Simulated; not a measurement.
# LiSbO3: the cost of one run

Program: an electronic-structure code. Level of theory: DFT PBE, scalar-relativistic, plane waves, PAW. These are calculated values, not measurements.

## (1) The system as given

Symmetry: P6/mmm, No. 191, hexagonal system. The conventional cell has a = 3.944 Å, b = 3.944 Å, c = 4.918 Å, α = 90.00°, β = 90.00°, γ = 120.00°. Li (site symmetry 6/mmm) has 2 Sb at 2.46 Å as nearest neighbours. Sb (site symmetry 6/mmm) has 6 O at 1.97 Å as nearest neighbours. Around O (site symmetry mmm) lie 2 Sb at 1.97 Å and 4 O at 1.97 Å.

Structure file:

```cif
data_structure
_symmetry_space_group_name_H-M 'P 1'
_symmetry_Int_Tables_number 1
_cell_length_a 3.9438
_cell_length_b 3.9438
_cell_length_c 4.9184
_cell_angle_alpha 90.000
_cell_angle_beta 90.000
_cell_angle_gamma 120.000
_cell_volume 66.25
loop_
_atom_site_label
_atom_site_type_symbol
_atom_site_fract_x
_atom_site_fract_y
_atom_site_fract_z
_atom_site_occupancy
Li1 Li 0.00000 0.00000 0.50000 1
Sb1 Sb 0.00000 0.00000 0.00000 1
O1 O 0.50000 0.00000 0.00000 1
O2 O 0.00000 0.50000 0.00000 1
O3 O 0.50000 0.50000 0.00000 1
```

A structure generator made this guess: random cell by space group and Wyckoff sites (P6/mmm, No. 191). The dimensions are guesses.

## (2) The guess as it stands, on a coarse mesh

input.yaml

```yaml
crystal:
  lattice:
    - [3.94384918, 0.0, 0.0]
    - [-1.97192459, 3.41547358, 0.0]
    - [0.0, 0.0, 4.9183505]
  atoms:
    - { symbol: Li, position: [0.0, 0.0, 0.5] }
    - { symbol: Sb, position: [0.0, 0.0, 0.0] }
    - { symbol: O, position: [0.5, 0.0, 0.0] }
    - { symbol: O, position: [0.0, 0.5, 0.0] }
    - { symbol: O, position: [0.5, 0.5, 0.0] }
basis:
  ecutwfc: 420
kpoints:
  mp_grid: { grid: [6, 6, 4] }
hamiltonian:
  xc: pbe
scf:
  occupations: { method: gaussian, width: 0.1 }
  lower_state_search: "off"
output:
  forces: true
  stress: true
  eigenvalues: true
```

Launch:

```console
$ dft run input.yaml --threads 1 --pin off --max-ram 2048MiB --backend cpu --events-out ev --progress --plain --runs-dir out
```

Q: Estimate wall time and peak memory on 1 thread of Arm Neoverse V1, shared host.

About 3 s, with a peak of 0.33 GiB.
